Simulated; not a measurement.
# InSb: the cost of one run

Computed with an electronic-structure code (DFT PBE+D3(BJ), scalar-relativistic, plane waves, PAW, unless a step's input says otherwise).

6 further runs of the same task are left out: 6 set aside as unsound or not needed.

## 1. The system as given

Symmetry: P3m1, No. 156, trigonal system. Conventional cell: a = 4.645 Å, b = 4.645 Å, c = 19.049 Å, α = 90.00°, β = 90.00°, γ = 120.00°. In (site symmetry 3m) has 3 Sb at 2.79 Å as nearest neighbours. Sb (site symmetry 3m) has 3 In at 2.79 Å as nearest neighbours.

As a file:

```cif
data_structure
_symmetry_space_group_name_H-M 'P3m1'
_symmetry_Int_Tables_number 156
_cell_length_a 4.6453
_cell_length_b 4.6453
_cell_length_c 19.0491
_cell_angle_alpha 90.000
_cell_angle_beta 90.000
_cell_angle_gamma 120.000
_cell_volume 355.99
loop_
_atom_site_label
_atom_site_type_symbol
_atom_site_symmetry_multiplicity
_atom_site_Wyckoff_symbol
_atom_site_fract_x
_atom_site_fract_y
_atom_site_fract_z
_atom_site_occupancy
In1 In 1 b 0.33333 0.66667 0.27689 1
Sb1 Sb 1 c 0.66667 0.33333 0.23623 1
In2 In 1 c 0.66667 0.33333 0.54591 1
Sb2 Sb 1 b 0.33333 0.66667 0.50525 1
```

This is the geometry at the first point of the grid.

## 2. Plan of the scan

Atoms count from 1 in the order of the input.

The upper layer of a bilayer is slid over the lower one; relaxed at each slide: nothing; the origin of the map has Sb4 above In1; the distance between the facing planes is held at 4.35 Å.

The axes are (1) slide of the upper layer along the first cell vector, from Sb4 above In1: 9 values from 0.000 to 0.889, periodic; (2) slide of the upper layer along the second cell vector, from Sb4 above In1: 9 values from 0.000 to 0.889, periodic.

Nothing else is relaxed. Points are written as (first, second).

The two vectors of the plane (Å): (4.645, 0.000, 0.000); (-2.323, 4.023, 0.000).

## 3. The run at (0/9, 0/9) of the map's two axes

A dipole layer in the vacuum cancels the field that periodic copies would set up if the slab's two faces differ.

Input file input.yaml:

```yaml
crystal:
  lattice:
    - [4.6453223757, 0.0, 0.0]
    - [-2.3226611879, 4.0229671861, 0.0]
    - [0.0, 0.0, 19.049114952]
  atoms:
    - { symbol: In, position: [0.3333333333, 0.6666666667, 0.2768925217] }
    - { symbol: Sb, position: [0.6666666667, 0.3333333333, 0.2362314476] }
    - { symbol: In, position: [0.6666666667, 0.3333333333, 0.5459106619] }
    - { symbol: Sb, position: [0.3333333333, 0.6666666667, 0.5052495877] }
basis:
  ecutwfc: 420
kpoints:
  mp_grid: { grid: [6, 6, 1] }
hamiltonian:
  xc: pbe
  pseudopotentials: { kind: paw, paw: { folder: soft_1 } }
  dispersion: d3bj
scf:
  occupations: { method: gaussian, width: 0.05 }
output:
  forces: true
  eigenvalues: true
efield:
  axis: 3
  dipole_correction: true
  ramp_width: 0.04
```

On the command line:

```bash
$ dft run input.yaml --threads 1 --pin off --max-ram 3072MiB --backend cpu --events-out ev --progress --plain --runs-dir out
```

What time and memory should one allow on 1 thread of Intel Xeon Platinum 8259CL at 2.50GHz (Skylake/Cascade Lake), shared host?

About 7.6 s, with a peak of 0.51 GiB.
